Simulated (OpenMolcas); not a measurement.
# Tc²⁺ among point charges: CASSCF levels and susceptibility

How does a field of 6 point charges split the states of Tc²⁺, and what χT follows?

The numbers are computed with OpenMolcas 26.06 (state-averaged CASSCF, spin-orbit coupling by RASSI with atomic mean-field integrals), except any that are marked as measured or tabulated.

1 further run of the same task is left out (it didn't finish).

### Step 1. Starting point

- Species: Tc²⁺ (technetium, Z = 43, 41 electrons)
- Basis: ANO-RCC-VDZP [6s5p3d1f], 43 functions
- Scalar Hamiltonian: DKH2, point nucleus
- Inactive shells: 1s 2s 2p 3s 3p 3d 4s 4p
- Active space: 5 electrons in 5 orbitals (4d)
- Some configurations of this space: 4d5
- Orbitals: optimised for each spin and parity, averaged over all roots

The outer shells:

4d5
```
4d [↑ ][↑ ][↑ ][↑ ][↑ ]
```

The ion sits among 6 point charges of -1.7 e arranged as a trigonal prism (D3h), 1.79 Å from the ion, with a polar angle of 48.1° against the regular 49.1°. The active orbitals were held to one l.

The work runs as a chain of OpenMolcas steps in one folder; each step below is one input file. Labels, J, g values, rates, χT and fits are worked out afterwards by a script from the matrices that RASSI stores.

### Step 2. One- and two-electron integrals

File a.inp:

```
&GATEWAY
Coord
1

Tc 0.0 0.0 0.0
Basis=ANO-RCC-VDZP
Group=NoSym
NoMove
AngMom=0.0 0.0 0.0
AMFI
XField
6 Angstrom 0
1.332693 0.000000 1.195002 -1.700000
-0.666347 1.154146 1.195002 -1.700000
-0.666347 -1.154146 1.195002 -1.700000
1.332693 0.000000 -1.195002 -1.700000
-0.666347 1.154146 -1.195002 -1.700000
-0.666347 -1.154146 -1.195002 -1.700000
&SEWARD
```

What it wrote:

```text
Basis set label: TC.ANO-RCC...6S5P3D1F.

      Electronic valence basis set:
      ------------------
      Associated Effective Charge  43.000000 au
      Associated Actual Charge     43.000000 au
      Nuclear Model: Point charge

      Shell  nPrim  nBasis  Cartesian Spherical Contaminant
         s      21       6        X
         p      18       5        X
         d      13       3                 X
         f       6       1                 X
                  Relativistic Douglas-Kroll-Hess integrals:
                    - DKH order of Hamiltonian: 2
                    - DKH order of Properties : 0
                  Atomic mean-field integrals
```

### Step 3. Reference wave functions, sextets, 1 root

File a.inp:

```
&RASSCF
FileOrb=start.orb
Symmetry=1
Spin=6
nActEl=5 0 0
Inactive=18
Ras2=5
CIRoot=1 1 1
SDav=1
CIMx=300
Iter=120 100
PrWF=0.3
OrbListing=Nothing
MaxOrb=0
SupSym
1
15 10 11 12 13 14 19 20 21 22 23 32 33 34 35 36
>>> COPY $Project.JobIph JOB001
```

start.orb holds the contracted functions of the basis, ordered by shell, or the orbitals of the step before.

What it wrote (excerpt; [...] marks lines left out):

```text
[...]
      Number of active orbitals                  5
[...]
      Spin quantum number                      2.5
[...]
      Active orbitals                            5
[...]
      Number of CSFs                             1
      Number of root(s) required                 1
[...]
      Convergence after  9 iterations
[...]
      Natural orbitals and occupation numbers for root  1
      sym 1:   1.000000   1.000000   1.000000   1.000000   1.000000
::    RASSCF root number  1 Total energy:  -4287.86079897
```

### Step 4. CASSCF: quartets, 24 roots

File a.inp:

```
&RASSCF
FileOrb=start.orb
Symmetry=1
Spin=4
nActEl=5 0 0
Inactive=18
Ras2=5
CIRoot=24 24 1
SDav=24
CIMx=300
Iter=120 100
PrWF=0.3
OrbListing=Nothing
MaxOrb=0
SupSym
1
15 10 11 12 13 14 19 20 21 22 23 32 33 34 35 36
>>> COPY $Project.JobIph JOB002
```

What it wrote (excerpt; [...] marks lines left out):

```text
[...]
      Number of active orbitals                  5
[...]
      Spin quantum number                      1.5
[...]
      Active orbitals                            5
[...]
      Number of CSFs                            24
      Number of root(s) required                24
[...]
      Convergence after  8 iterations
[...]
      Natural orbitals and occupation numbers for root  1
      sym 1:   1.411710   0.415382   0.999760   0.588290   1.584858
      Natural orbitals and occupation numbers for root  2
      sym 1:   1.411682   0.588318   0.999760   0.415354   1.584886
      Natural orbitals and occupation numbers for root  3
      sym 1:   1.472501   0.527485   1.000000   0.527499   1.472515
::    RASSCF root number  1 Total energy:  -4287.82656135
::    RASSCF root number  2 Total energy:  -4287.82656135
::    RASSCF root number  3 Total energy:  -4287.82388395
[...]
::    RASSCF root number 21 Total energy:  -4287.61495036
::    RASSCF root number 22 Total energy:  -4287.61495036
::    RASSCF root number 23 Total energy:  -4287.61366246
::    RASSCF root number 24 Total energy:  -4287.61366244
```

### Step 5. Reference wave functions, doublets, 75 roots

File a.inp:

```
&RASSCF
FileOrb=start.orb
Symmetry=1
Spin=2
nActEl=5 0 0
Inactive=18
Ras2=5
CIRoot=75 75 1
SDav=75
CIMx=300
Iter=120 100
PrWF=0.3
OrbListing=Nothing
MaxOrb=0
SupSym
1
15 10 11 12 13 14 19 20 21 22 23 32 33 34 35 36
>>> COPY $Project.JobIph JOB003
```

What it wrote (excerpt; [...] marks lines left out):

```text
[...]
      Number of active orbitals                  5
[...]
      Spin quantum number                      0.5
[...]
      Active orbitals                            5
[...]
      Number of CSFs                            75
      Number of root(s) required                75
[...]
      Convergence after  7 iterations
[...]
      Natural orbitals and occupation numbers for root  1
      sym 1:   0.988613   0.036224   1.974620   0.036224   1.964320
      Natural orbitals and occupation numbers for root  2
      sym 1:   1.964320   0.036224   1.974620   0.036224   0.988613
      Natural orbitals and occupation numbers for root  3
      sym 1:   1.905198   0.094194   1.001215   0.094194   1.905198
::    RASSCF root number  1 Total energy:  -4287.82270624
::    RASSCF root number  2 Total energy:  -4287.82270620
::    RASSCF root number  3 Total energy:  -4287.80702878
[...]
::    RASSCF root number 27 Total energy:  -4287.70696507
::    RASSCF root number 28 Total energy:  -4287.70665734
::    RASSCF root number 29 Total energy:  -4287.70665728
::    RASSCF root number 30 Total energy:  -4287.70109695
```

### Step 6. RASSI: spin-orbit coupling between the states

File a.inp:

```
&RASSI
NrOfJobIphs=3 1 24 75
1
1 2 3 4 5 6 7 8 9 10 11 12 13 14 15 16 17 18 19 20 21 22 23 24
1 2 3 4 5 6 7 8 9 10 11 12 13 14 15 16 17 18 19 20 21 22 23 24 25 26 27
28 29 30 31 32 33 34 35 36 37 38 39 40 41 42 43 44 45 46 47 48 49 50 51
52 53 54 55 56 57 58 59 60 61 62 63 64 65 66 67 68 69 70 71 72 73 74 75
IphNames
JOB001
JOB002
JOB003
EJob
SpinOrbit
DIPRint=1.0
SOCoupling=1000.0
Subsets=2
Property=9
'ANGMOM' 1 'ANGMOM' 2 'ANGMOM' 3 'MLTPL  1' 1 'MLTPL  1' 2 'MLTPL  1' 3
'AMFI' 1 'AMFI' 2 'AMFI' 3
SOProperty=3
'ANGMOM' 1 'ANGMOM' 2 'ANGMOM' 3
```

What it wrote:

```text
SPIN-FREE ENERGIES:
  (Shifted by EMIN (a.u.) =      -4287.8607989712)

 SF State       Relative EMIN(au)   Rel lowest level(eV)    D:o, cm**(-1)      L_eff

     1             0.0000000000        0.0000000000              0.0000         0.0
     2             0.0342376188        0.9316530695           7514.2888         2.5
     3             0.0342376210        0.9316531290           7514.2892         2.5
     4             0.0369150182        1.0045088194           8101.9100         3.7
     5             0.0369150182        1.0045088194           8101.9100         3.7
    26             0.0380927357        1.0365561430           8360.3891         4.5
    27             0.0380927735        1.0365571723           8360.3974         4.5
    28             0.0537701893        1.4631613888          11801.1925         3.9
     6             0.0746553549        2.0314756967          16384.9565         2.9
     7             0.0746554590        2.0314785311          16384.9794         2.9
    29             0.0826222671        2.2482664224          18133.4916         5.3
    30             0.0826222671        2.2482664224          18133.4916         5.3
     8             0.0852805442        2.3206018262          18716.9160         3.5
     9             0.0852805827        2.3206028743          18716.9244         3.5
    31             0.0872282665        2.3736020524          19144.3916         5.0
    32             0.0872282691        2.3736021226          19144.3922         5.0
    33             0.0913677234        2.4862424121          20052.8974         3.6
    34             0.0913677234        2.4862424121          20052.8974         3.6
    35             0.0967073819        2.6315419215          21224.8170         3.9
    36             0.0967074197        2.6315429490          21224.8253         3.9
    10             0.0994790625        2.7069631918          21833.1306         4.0
    11             0.0994790625        2.7069631918          21833.1306         4.0
    12             0.1021095912        2.7785435244          22410.4649         3.9
    37             0.1078772129        2.9354885079          23676.3115         5.6
    38             0.1078772129        2.9354885079          23676.3115         5.6
    39             0.1090684762        2.9679044339          23937.7636         2.9
    40             0.1090685079        2.9679052950          23937.7706         2.9
    13             0.1168566101        3.1798303524          25647.0614         1.0
    14             0.1215542815        3.3076605042          26678.0811         2.8
    15             0.1215542867        3.3076606442          26678.0823         2.8
    16             0.1235630438        3.3623217108          27118.9535         2.0
    41             0.1377023950        3.7470730585          30222.1824         5.6
    42             0.1377023950        3.7470730585          30222.1824         5.6
    43             0.1463488214        3.9823543046          32119.8536         3.8
    44             0.1463488214        3.9823543046          32119.8536         3.8
    45             0.1490736395        4.0565003823          32717.8821         6.0
    46             0.1490736395        4.0565003823          32717.8821         6.0
    47             0.1490834319        4.0567668496          32720.0313         4.8
    48             0.1506675584        4.0998731256          33067.7068         3.7
    49             0.1506675841        4.0998738249          33067.7125         3.7
Eigenvalues of complex Hamiltonian:
   -----------------------------------
  (Shifted by EMIN (a.u.) =      -4287.8607989712)

 SO State       Relative EMIN(au)   Rel lowest level(eV)    D:o, cm**(-1)     J-value

     1            -0.0011030428        0.0000000000              0.0000         1.2
     2            -0.0011030428        0.0000000000              0.0000         1.2
     3            -0.0008158305        0.0078154455             63.0358         2.1
     4            -0.0008158305        0.0078154455             63.0358         2.1
     5            -0.0006841834        0.0113977448             91.9290         2.5
     6            -0.0006841834        0.0113977448             91.9290         2.5
     7             0.0268929161        0.7618088504           6144.4028         3.0
     8             0.0268929161        0.7618088504           6144.4028         3.0
     9             0.0316009983        0.8899222944           7177.7074         3.0
    10             0.0316009983        0.8899222944           7177.7074         3.0
    11             0.0351926916        0.9876572493           7965.9929         2.8
    12             0.0351926916        0.9876572493           7965.9929         2.8
    13             0.0352922534        0.9903664617           7987.8442         3.0
    14             0.0352922534        0.9903664617           7987.8442         3.0
    15             0.0356170019        0.9992033191           8059.1183         2.9
    16             0.0356170019        0.9992033191           8059.1183         2.9
    17             0.0356422471        0.9998902757           8064.6590         2.6
    18             0.0356422471        0.9998902757           8064.6590         2.6
    19             0.0359691572        1.0087859524           8136.4074         2.9
    20             0.0359691572        1.0087859524           8136.4074         2.9
    21             0.0372890692        1.0447025898           8426.0946         2.7
    22             0.0372890692        1.0447025898           8426.0946         2.7
    23             0.0395115616        1.1051796894           8913.8753         3.5
    24             0.0395115616        1.1051796894           8913.8753         3.5
    25             0.0440750151        1.2293575834           9915.4376         3.7
    26             0.0440750151        1.2293575834           9915.4376         3.7
    27             0.0537138036        1.4916423806          12030.9072         3.8
    28             0.0537138036        1.4916423806          12030.9072         3.8
    29             0.0732969562        2.0245271087          16328.9123         3.2
    30             0.0732969562        2.0245271087          16328.9123         3.2
    31             0.0738605845        2.0398642184          16452.6145         2.9
    32             0.0738605845        2.0398642184          16452.6145         2.9
    33             0.0738805331        2.0404070470          16456.9927         3.3
    34             0.0738805331        2.0404070470          16456.9927         3.3
    35             0.0753290160        2.0798222729          16774.8979         3.2
    36             0.0753290160        2.0798222729          16774.8979         3.2
    37             0.0773912892        2.1359395858          17227.5146         4.1
    38             0.0773912892        2.1359395858          17227.5146         4.1
    39             0.0822174269        2.2672654828          18286.7294         4.5
    40             0.0822174269        2.2672654828          18286.7294         4.5
    41             0.0823080251        2.2697307869          18306.6134         4.0
Weights of the five most important spin-orbit-free states for each spin-orbit state.

 SO State  Total energy (au)           Spin-free states, spin, and weights
 -------------------------------------------------------------------------------------------------------
    1        -0.001103       1 2.5  0.9708    3 1.5  0.0135    2 1.5  0.0135   18 1.5  0.0005   19 1.5  0.0005
    2        -0.001103       1 2.5  0.9708    3 1.5  0.0135    2 1.5  0.0135   18 1.5  0.0005   19 1.5  0.0005
    3        -0.000816       1 2.5  0.9838    3 1.5  0.0067    2 1.5  0.0067   13 1.5  0.0015   19 1.5  0.0003
    4        -0.000816       1 2.5  0.9838    3 1.5  0.0067    2 1.5  0.0067   13 1.5  0.0015   19 1.5  0.0003
    5        -0.000684       1 2.5  0.9893    2 1.5  0.0037    3 1.5  0.0037   13 1.5  0.0023    7 1.5  0.0002
    6        -0.000684       1 2.5  0.9893    2 1.5  0.0037    3 1.5  0.0037   13 1.5  0.0023    7 1.5  0.0002
    7         0.026893       2 1.5  0.3066    3 1.5  0.3066   26 0.5  0.1648   27 0.5  0.1648    1 2.5  0.0210
    8         0.026893       2 1.5  0.3066    3 1.5  0.3066   26 0.5  0.1648   27 0.5  0.1648    1 2.5  0.0210
    9         0.031601       2 1.5  0.3689    3 1.5  0.3689   27 0.5  0.0780   26 0.5  0.0780    5 1.5  0.0453
   10         0.031601       2 1.5  0.3689    3 1.5  0.3689   27 0.5  0.0780   26 0.5  0.0780    5 1.5  0.0453
   11         0.035193       3 1.5  0.4890    2 1.5  0.4890   28 0.5  0.0103    1 2.5  0.0060   39 0.5  0.0008
   12         0.035193       3 1.5  0.4890    2 1.5  0.4890   28 0.5  0.0103    1 2.5  0.0060   39 0.5  0.0008
```

These steps took 48 s in all on 1 thread, shared host.

States without spin-orbit coupling:

```csv
state,degeneracy,E (cm-1),free-ion L (%)
6A1,1,0,S (100)
4E,2,7514,P (38)
quartet,2,8102,G (66)
2E,2,8360,I (28)
2A1,1,11801,G (44)
4E,2,16385,D (35)
doublet,2,18133,I (54)
4E,2,18717,G (60)
2E,2,19144,I (45)
doublet,2,20053,F (67)
2E,2,21225,G (45)
4E,2,21833,G (100)
4A1,1,22410,G (99)
2E,2,23676,I (65)
2E,2,23938,D (56)
4A2,1,25647,P (99)
4E,2,26678,D (62)
4A1,1,27119,D (99)
2E,2,30222,I (76)
doublet,2,32120,G (63)
doublet,2,32718,I (100)
2A1,1,32720,I (56)
2E,2,33068,G (32)
2E,2,33508,I (51)
```

With spin-orbit coupling:

```json
{"E (cm-1)": "0.0", "Degeneracy": "2", "Label": "E1/2", "2S+1": "6", "g": "0.00 0.00 9.95"}
{"E (cm-1)": "63.0", "Degeneracy": "2", "Label": "E3/2", "2S+1": "6", "g": "0.00 0.00 5.98"}
{"E (cm-1)": "91.9", "Degeneracy": "2", "Label": "E1/2", "2S+1": "6", "g": "1.99 5.98 5.98"}
{"E (cm-1)": "6144", "Degeneracy": "2", "Label": "E1/2", "2S+1": "4", "g": "0.00 0.00 7.25"}
{"E (cm-1)": "7178", "Degeneracy": "2", "Label": "E3/2", "2S+1": "4", "g": "0.00 0.00 3.34"}
{"E (cm-1)": "7966", "Degeneracy": "2", "Label": "E1/2", "2S+1": "4", "g": "0.05 0.47 0.47"}
{"E (cm-1)": "7988", "Degeneracy": "2", "Label": "E1/2", "2S+1": "4", "g": "0.00 0.00 5.24"}
{"E (cm-1)": "8059", "Degeneracy": "2", "Label": "E3/2", "2S+1": "4", "g": "0.00 0.00 1.15"}
{"E (cm-1)": "8065", "Degeneracy": "2", "Label": "E3/2", "2S+1": "4", "g": "0.00 0.00 12.00"}
{"E (cm-1)": "8136", "Degeneracy": "2", "Label": "E1/2", "2S+1": "4", "g": "0.00 0.00 8.00"}
{"E (cm-1)": "8426", "Degeneracy": "2", "Label": "E1/2", "2S+1": "4", "g": "0.58 0.58 3.91"}
{"E (cm-1)": "8914", "Degeneracy": "2", "Label": "E1/2", "2S+1": "4", "g": "0.00 0.00 5.55"}
{"E (cm-1)": "9915", "Degeneracy": "2", "Label": "E3/2", "2S+1": "2", "g": "0.00 0.00 1.54"}
{"E (cm-1)": "12031", "Degeneracy": "2", "Label": "E1/2", "2S+1": "2", "g": "1.63 1.63 2.04"}
{"E (cm-1)": "16329", "Degeneracy": "2", "Label": "E1/2", "2S+1": "4", "g": "0.02 0.02 0.02"}
{"E (cm-1)": "16453", "Degeneracy": "2", "Label": "E1/2", "2S+1": "4", "g": "0.37 0.37 3.97"}
{"E (cm-1)": "16457", "Degeneracy": "2", "Label": "E3/2", "2S+1": "4", "g": "0.00 0.00 3.99"}
{"E (cm-1)": "16775", "Degeneracy": "2", "Label": "E1/2", "2S+1": "4", "g": "0.00 0.00 7.95"}
{"E (cm-1)": "17228", "Degeneracy": "2", "Label": "E1/2", "2S+1": "2", "g": "0.00 0.00 8.59"}
{"E (cm-1)": "18287", "Degeneracy": "2", "Label": "E3/2", "2S+1": "2", "g": "0.00 0.00 3.55"}
{"E (cm-1)": "18307", "Degeneracy": "2", "Label": "E1/2", "2S+1": "2", "g": "0.00 0.00 4.87"}
{"E (cm-1)": "18831", "Degeneracy": "2", "Label": "E1/2", "2S+1": "4", "g": "0.06 0.06 1.42"}
{"E (cm-1)": "18895", "Degeneracy": "2", "Label": "E1/2", "2S+1": "4", "g": "0.00 0.00 9.39"}
{"E (cm-1)": "19142", "Degeneracy": "2", "Label": "E1/2", "2S+1": "4", "g": "0.00 0.00 5.06"}
```

The table of states holds 24 of 58 computed; the rest, higher up, is left out. Labels of spin-orbit levels are those of the rotation subgroup (D3 for D3h). Principal g values are given for doublets only; a zero marks a field direction without first-order Zeeman splitting.

Powder χT (cm³ K/mol): 3.15 at 2 K, 3.23 at 5 K, 3.37 at 10 K, 3.63 at 20 K, 4.08 at 50 K, 4.26 at 100 K, 4.31 at 150 K, 4.32 at 200 K, 4.33 at 250 K, 4.34 at 300 K.

### Step 7. Results

```
                 quantity                              value
                   method                             CASSCF
   spin-free ground state    6A1, 1-fold in its orbital part
             lowest level  2-fold E1/2, g = 0.00, 0.00, 9.95
               next level                          63.0 cm⁻¹
              χT at 300 K                     4.34 cm³ K/mol
effective moment at 300 K                            5.89 μB
```

What this shows: The spin-free ground state (6A1) comes to 100 % from free-ion S terms and keeps the highest spin of the shell. χT at 300 K is 4.34, against 4.39 cm³ K/mol for the spin alone, as a half-filled shell (L = 0) has no orbital moment. An active space of the d shell alone favours high spin; real ions in strong fields can be low spin. The field of point charges can differ much from that of real complexes. With metal d orbitals alone active, the gaps between spin states are rough; where two lie within a few thousand cm-1, their order is open. Point charges carry no covalency, so the field is a model and not that of real ligands.
